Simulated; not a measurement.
# BaSr (P-6m2): a series of runs

Runs on BaSr. Level: PBE. Tasks: single point.

Everything below comes from runs of the program. Logs are shortened: lines on timing, memory, paths and dates and some standing lists are left out, and cuts for length are marked.

### 1 The structure

The structure is hexagonal, space group P-6m2 (No. 187). The conventional cell has a = 3.972 Å, b = 3.972 Å, c = 5.293 Å, α = 90.00°, β = 90.00°, γ = 120.00°. Ba (site symmetry -6m2) has 6 Sr at 3.50 Å and 6 Ba at 3.97 Å as nearest neighbours. Around Sr (site symmetry -6m2) lie 6 Ba at 3.50 Å and 6 Sr at 3.97 Å.

The cell was built by a generator and needn't be a form met in nature.

### 2 Single point, PBE, 33.99 Å³/atom (volume scaled by 0.94)

Contents of input.yaml:

```yaml
crystal:
  lattice:
    - [3.8907087728, 0.0, 0.0]
    - [-1.9453543815, 3.3694526371, 0.0]
    - [0.0, 0.0, 5.1851166651]
  atoms:
    - { symbol: Ba, position: [0.66666667, 0.33333333, 0.5] }
    - { symbol: Sr, position: [0.0, 0.0, 0.0] }
kpoints:
  mp_grid: { grid: [8, 8, 5] }
scf:
  occupations: { method: fermi_dirac, width: 0.05 }
hamiltonian:
  xc: pbe
  pseudopotentials: { kind: all_electron, lapw: { basis_error: 0.0005 } }
output:
  forces: true
  stress: true
  eigenvalues: true
```

Potentials or basis: all-electron LAPW, scalar-relativistic.

On the command line:

```sh
$ dft run input.yaml --threads 1 --pin off --max-ram 3072MiB --backend cpu --events-out ev --progress --plain --runs-dir out
```

The program printed:

```text
Warning: RAYON_NUM_THREADS=1 ignored (pool sized by the plan → 1); use --threads N
LAPW: plane waves up to 6.015 Å⁻¹, error target 5.0e-4 eV per atom; small_component_spin mean_spin; Sr in spheres of 1.700 Å, 26 of its electrons in bands, Dirac shells []; Ba in spheres of 1.730 Å, 28 of its electrons in bands, Dirac shells [] (how accurate: hamiltonian.pseudopotentials.lapw.basis_error, Limitations)
Engine: dft, aarch64-unknown-linux-gnu
Pseudopotentials: kind: all_electron
Pseudopotential: Ba, LAPW, valence charge 28, lapw/all_electron/scalar/gaussian/Ba, Koelling and Harmon's equation, gaussian nucleus
Pseudopotential: Sr, LAPW, valence charge 26, lapw/all_electron/scalar/gaussian/Sr, Koelling and Harmon's equation, gaussian nucleus
Functional definition: PBE
  parameter kappa = 0.804
  parameter beta = 0.06672455060314922
  exchange = pbe_x(kappa = kappa, mu = beta*pi^2/3)
  correlation = pbe_c(beta = beta)
Crystal: 2 atoms, lattice volume = 67.975 Å³
Basis set: ecut = 137.8601233783749 eV, 237 PW (Γ), exchange–correlation at level 2
Bands: 33, of which v1, the nominal top of the filled ones, is band 27 counted from 1 (26 counted from 0)
Symmetry: 12 space group operations
Space group: P-6m2 (ITA 187), of the structure as read, at distance tolerance 4.1e-5 Å
k-points: 30 of 320 (time reversal used)
Non-local potential: Ba, projectors of the file, none
Non-local potential: Sr, projectors of the file, none
Initial density: superposition of atomic densities (chi_scale 0.1, normalization cell, long waves kept (reshape's long-wave potential 0.00 eV rms))
Initial wavefunctions: plane waves of lowest kinetic energy (no species holds an atomic orbital)
Functional: x = pbe(κ = 0.804, μ = 0.2195149727645171), c = pbe(β = 0.06672455060314922)
iter 1 solved again at ethr=3.40e-4 eV; its pass at ethr=1.00e-1 eV (dr2=1.84e-1 eV) is discarded
SCF iter   1: F=—  HF=-307890.061594 eV  |F-HF|=—  |Δ(HF+E_count)|=         —  Δρ=7.55e-3  dr2=1.84e-1  ethr=3.40e-4  ⟨swp⟩=2.9  Hψ=6183  notcnv=0
preconditioner: auto → Kerker (q_TF=auto, 2.626 Å⁻¹)  [metal: Δε(μ)=0.058 eV  Ē_g=14.103 eV  σ=0.050 eV  W_gap=0.28  n_scr=22 (ndim 8)  ℏωp=18.0 eV  f_vac=0.000  D(μ)=1.32/eV (n_scr^D=8)]
SCF iter   2: F=—  HF=-307890.010616 eV  |F-HF|=—  |Δ(HF+E_count)|=   5.10e-2  Δρ=5.75e-3  dr2=1.14e-1  ethr=3.40e-4  ⟨swp⟩=2.1  Hψ=3307  notcnv=0
SCF iter   3: F=—  HF=-307889.992880 eV  |F-HF|=—  |Δ(HF+E_count)|=   1.77e-2  Δρ=3.05e-3  dr2=3.25e-2  ethr=2.11e-4  ⟨swp⟩=2.2  Hψ=3293  notcnv=0
SCF iter   4: F=—  HF=-307889.987841 eV  |F-HF|=—  |Δ(HF+E_count)|=   5.04e-3  Δρ=1.28e-3  dr2=5.19e-3  ethr=6.01e-5  ⟨swp⟩=2.1  Hψ=3165  notcnv=0
iter 5 solved again at ethr=5.91e-7 eV; its pass at ethr=9.61e-6 eV (dr2=3.19e-4 eV) is discarded
SCF iter   5: F=—  HF=-307889.987079 eV  |F-HF|=—  |Δ(HF+E_count)|=         —  Δρ=4.30e-4  dr2=3.19e-4  ethr=5.91e-7  ⟨swp⟩=2.0  Hψ=5270  notcnv=0
the basis was enlarged: its passes take 42.9 KiB over the memory plan, 1 of 1 planned eigensolver slots
SCF iter   6: F=—  HF=-307889.987027 eV  |F-HF|=—  |Δ(HF+E_count)|=   5.24e-5  Δρ=2.52e-4  dr2=1.10e-4  ethr=5.91e-7  ⟨swp⟩=2.0  Hψ=3225  notcnv=0
SCF iter   7: F=—  HF=-307889.987017 eV  |F-HF|=—  |Δ(HF+E_count)|=   9.53e-6  Δρ=2.92e-5  dr2=9.48e-7  ethr=2.03e-7  ⟨swp⟩=2.0  Hψ=3225  notcnv=0
SCF iter   8: F=—  HF=-307889.987017 eV  |F-HF|=—  |Δ(HF+E_count)|=   3.84e-7  Δρ=1.85e-5  dr2=3.85e-7  ethr=1.76e-9  ⟨swp⟩=2.9  Hψ=3263  notcnv=0
SCF iter   9: F=—  HF=-307889.987017 eV  |F-HF|=—  |Δ(HF+E_count)|=   3.22e-8  Δρ=9.45e-6  dr2=1.20e-7  ethr=7.13e-10  ⟨swp⟩=2.2  Hψ=3232  notcnv=0
SCF iter  10: F=-307889.987017 eV  HF=-307889.987017 eV  |F-HF|=2.85e-9  |Δ(HF+E_count)|=   5.47e-9  Δρ=4.15e-6  dr2=2.11e-8  ethr=2.22e-10  ⟨swp⟩=2.1  Hψ=3227  notcnv=0
SCF 1 converged in 10 iterations: F = -307889.987017 eV  dr2 = 2.11e-8
SCF converged after 10 iterations
Free energy (F): -307889.987017 eV
Harris-Foulkes:  -307889.987017 eV  (|F-HF|=2.85e-9)
Internal energy: -307889.972886 eV  (E = F + TS)
E sigma→0 (E₀):  -307889.979952 eV
Entropy (-TS):   -0.014130 eV (-7.065 meV/atom)
Fermi energy:    13.021242 eV
--- Per-component energies (eV) ---
  E_band       = -4710.282159
  E_kinetic    = 324974.015931
  E_xc         = -8260.636240
  E_electrostatic = -624603.352577  (all electrons and nuclei)
  E_smearing   = -0.014130  (= −TS)
  E_closure    = 0.000000  (closes the sum)
  E_atoms      = -307887.890599  (free atoms, spherical and without spin; not in F)
  Σ components = -307889.987017   (vs F -307889.987017, Δ=0.00e0)
  Basis errors (estimates in eV, not in F): energy 1.8e-4 per atom: plane waves 1.6e-4 (8.7e-5 summed), levels above the bands 7.6e-33, relativity 2.0e-8, radial functions 2.0e-5, core shells 2.4e-8; eigenvalues (radial functions only) 7.2e-7; not estimated: angular momenta, meshes, grids; target (lapw.basis_error) 5.0e-4; muffin-tin radii Sr 1.700 Å, Ba 1.730 Å
--- Forces (eV/Å), atoms counted from 1 ---
  atom   1  Ba     0.00000000    -0.00000000    -0.00000000
  atom   2  Sr    -0.00000000     0.00000000     0.00000000
  max |Σ_I F_I| component: 9.25e-18 eV/Å
--- Stress (GPa, compression-positive) ---
        8.896212       0.000000       0.000000
        0.000000       8.896212       0.000000
        0.000000       0.000000      13.680836
  P = ⅓ Tr σ = 10.4911 GPa (104.911 kbar)
--- Band table (eV; the first three rows and the last of 30) ---
  k-point 0: bands = ["-237.6731", "-237.6589", "-237.6589", "-224.8926", "-162.0144", "-162.0126", "-162.0126", "-109.6090", "-109.6085", "-109.6085", "-109.5965", "-109.5965", "-70.7941", "-70.7941", "-70.7902", "-70.7877", "-70.7877", "-22.7467", "-15.1130", "-5.1509", "-4.6155", "-4.6155", "-0.3787", "0.2304", "0.2304", "9.7519", "11.5302", "14.9679", "14.9679", "15.8495", "15.8495", "16.2998", "16.2998"]
  k-point 1: bands = ["-237.6731", "-237.6589", "-237.6589", "-224.8926", "-162.0144", "-162.0126", "-162.0126", "-109.6090", "-109.6085", "-109.6085", "-109.5965", "-109.5965", "-70.7941", "-70.7941", "-70.7902", "-70.7877", "-70.7877", "-22.7459", "-15.1192", "-5.0928", "-4.6129", "-4.6129", "-0.5135", "0.2252", "0.2252", "10.1938", "11.7055", "14.6174", "14.6174", "15.7062", "15.7062", "16.2805", "16.6385"]
  k-point 2: bands = ["-237.6731", "-237.6589", "-237.6589", "-224.8926", "-162.0144", "-162.0126", "-162.0126", "-109.6090", "-109.6085", "-109.6085", "-109.5965", "-109.5965", "-70.7941", "-70.7941", "-70.7902", "-70.7877", "-70.7877", "-22.7445", "-15.1292", "-4.9937", "-4.6088", "-4.6088", "-0.7305", "0.2168", "0.2168", "11.2041", "11.9094", "14.5022", "14.5022", "14.9503", "14.9503", "15.3932", "15.7405"]
  k-point 29: bands = ["-237.6731", "-237.6589", "-237.6589", "-224.8926", "-162.0144", "-162.0126", "-162.0126", "-109.6090", "-109.6085", "-109.6085", "-109.5965", "-109.5965", "-70.7941", "-70.7941", "-70.7901", "-70.7876", "-70.7876", "-22.7043", "-14.9525", "-5.0360", "-5.0045", "-4.8560", "-0.7238", "-0.4205", "-0.3480", "12.3975", "13.3026", "13.5290", "13.9967", "15.0173", "15.1520", "16.4382", "17.2784"]
```

It took 13 s on 1 thread of Arm Neoverse V2, shared host; peak memory 0.28 GiB.

Results:

```yaml
Free_energy: -307889.9870 eV
Pressure: 10.5 GPa
Band_gap_on_the_k_mesh: none (metal or under the smearing width)
```

### 3 Single point, PBE, 34.71 Å³/atom (volume scaled by 0.96)

Edit input.yaml of step 2 so:

```diff
@@ -2,5 +2,5 @@
   lattice:
-    - [3.8907087728, 0.0, 0.0]
-    - [-1.9453543815, 3.3694526371, 0.0]
-    - [0.0, 0.0, 5.1851166651]
+    - [3.9181090331, 0.0, 0.0]
+    - [-1.9590545116, 3.3931819586, 0.0]
+    - [0.0, 0.0, 5.2216327743]
   atoms:
```

Potentials or basis: all-electron LAPW, scalar-relativistic.

On the command line:

```sh
$ dft run input.yaml --threads 1 --pin off --max-ram 3072MiB --backend cpu --events-out ev --progress --plain --runs-dir out
```

Wall time 13 s (1 thread of Arm Neoverse V2, shared host); peak memory 0.28 GiB.

Results (log left out):

```yaml
Free_energy: -307890.0785 eV
Pressure: 9.8 GPa
Band_gap_on_the_k_mesh: none (metal or under the smearing width)
```

### 4 Single point, PBE, 35.43 Å³/atom (volume scaled by 0.98)

Edit input.yaml of step 3 so:

```diff
@@ -2,5 +2,5 @@
   lattice:
-    - [3.9181090331, 0.0, 0.0]
-    - [-1.9590545116, 3.3931819586, 0.0]
-    - [0.0, 0.0, 5.2216327743]
+    - [3.9451313286, 0.0, 0.0]
+    - [-1.9725656593, 3.416583953, 0.0]
+    - [0.0, 0.0, 5.2576451728]
   atoms:
```

On the command line:

```sh
$ dft run input.yaml --threads 1 --pin off --max-ram 3072MiB --backend cpu --events-out ev --progress --plain --runs-dir out
```

Run time: 11 s. Hardware: 1 thread of Arm Neoverse V2, shared host; peak memory 0.27 GiB.

Results (log left out):

* Free energy: -307890.1639 eV
* Pressure: 9.1 GPa
* Band gap on the k mesh: none (metal or under the smearing width)

### 5 Single point, PBE, 36.16 Å³/atom

Edit input.yaml of step 4 so:

```diff
@@ -2,5 +2,5 @@
   lattice:
-    - [3.9451313286, 0.0, 0.0]
-    - [-1.9725656593, 3.416583953, 0.0]
-    - [0.0, 0.0, 5.2576451728]
+    - [3.97178843, 0.0, 0.0]
+    - [-1.98589421, 3.43966968, 0.0]
+    - [0.0, 0.0, 5.29317088]
   atoms:
```

On the command line:

```sh
$ dft run input.yaml --threads 1 --pin off --max-ram 3072MiB --backend cpu --events-out ev --progress --plain --runs-dir out
```

Wall time 11 s (1 thread of Arm Neoverse V2, shared host); peak memory 0.27 GiB.

Results (log left out):

| Item | Value |
| --- | --- |
| Free energy | -307890.2437 eV |
| Pressure | 8.5 GPa |
| Band gap on the k mesh | none (metal or under the smearing width) |

### 6 Single point, PBE, 36.88 Å³/atom (volume scaled by 1.02)

Edit input.yaml of step 5 so:

```diff
@@ -2,5 +2,5 @@
   lattice:
-    - [3.97178843, 0.0, 0.0]
-    - [-1.98589421, 3.43966968, 0.0]
-    - [0.0, 0.0, 5.29317088]
+    - [3.9980924312, 0.0, 0.0]
+    - [-1.9990462106, 3.4624496133, 0.0]
+    - [0.0, 0.0, 5.3282260134]
   atoms:
```

Potentials or basis: all-electron LAPW, scalar-relativistic.

On the command line:

```sh
$ dft run input.yaml --threads 1 --pin off --max-ram 3072MiB --backend cpu --events-out ev --progress --plain --runs-dir out
```

Run time: 12 s. Hardware: 1 thread of Arm Neoverse V2, shared host; peak memory 0.27 GiB.

Results (log left out):

- Free energy: -307890.3183 eV
- Pressure: 8.0 GPa
- Band gap on the k mesh: none (metal or under the smearing width)

### 7 Single point, PBE, 37.60 Å³/atom (volume scaled by 1.04)

Edit input.yaml of step 6 so:

```diff
@@ -2,5 +2,5 @@
   lattice:
-    - [3.9980924312, 0.0, 0.0]
-    - [-1.9990462106, 3.4624496133, 0.0]
-    - [0.0, 0.0, 5.3282260134]
+    - [4.0240547978, 0.0, 0.0]
+    - [-2.0120273939, 3.4849336823, 0.0]
+    - [0.0, 0.0, 5.3628258531]
   atoms:
```

On the command line:

```sh
$ dft run input.yaml --threads 1 --pin off --max-ram 3072MiB --backend cpu --events-out ev --progress --plain --runs-dir out
```

Run time: 12 s. Hardware: 1 thread of Arm Neoverse V2, shared host; peak memory 0.27 GiB.

Results (log left out):

```
Free energy            : -307890.3879 eV
Pressure               : 7.5 GPa
Band gap on the k mesh : none (metal or under the smearing width)
```

### 8 Single point, PBE, 38.33 Å³/atom (volume scaled by 1.06)

Edit input.yaml of step 7 so:

```diff
@@ -2,5 +2,5 @@
   lattice:
-    - [4.0240547978, 0.0, 0.0]
-    - [-2.0120273939, 3.4849336823, 0.0]
-    - [0.0, 0.0, 5.3628258531]
+    - [4.0496864112, 0.0, 0.0]
+    - [-2.0248432005, 3.5071313106, 0.0]
+    - [0.0, 0.0, 5.3969849005]
   atoms:
```

On the command line:

```sh
$ dft run input.yaml --threads 1 --pin off --max-ram 3072MiB --backend cpu --events-out ev --progress --plain --runs-dir out
```

It took 11 s on 1 thread of Arm Neoverse V2, shared host; peak memory 0.27 GiB.

Results (log left out):

```yaml
Free_energy: -307890.4530 eV
Pressure: 7.0 GPa
Band_gap_on_the_k_mesh: none (metal or under the smearing width)
```

### 9 For comparison

An earlier run on the cell as given: functional PBE; potentials or basis all-electron LAPW, scalar-relativistic; cutoff 121 eV (chosen from the basis error); basis error allowed 0.001 eV/atom; k mesh 8 × 8 × 5; occupations fermi-dirac, width 0.05 eV; no spin polarisation.

- Pressure: 8.5 GPa
- Band gap on the k mesh: none (metal or under the smearing width)
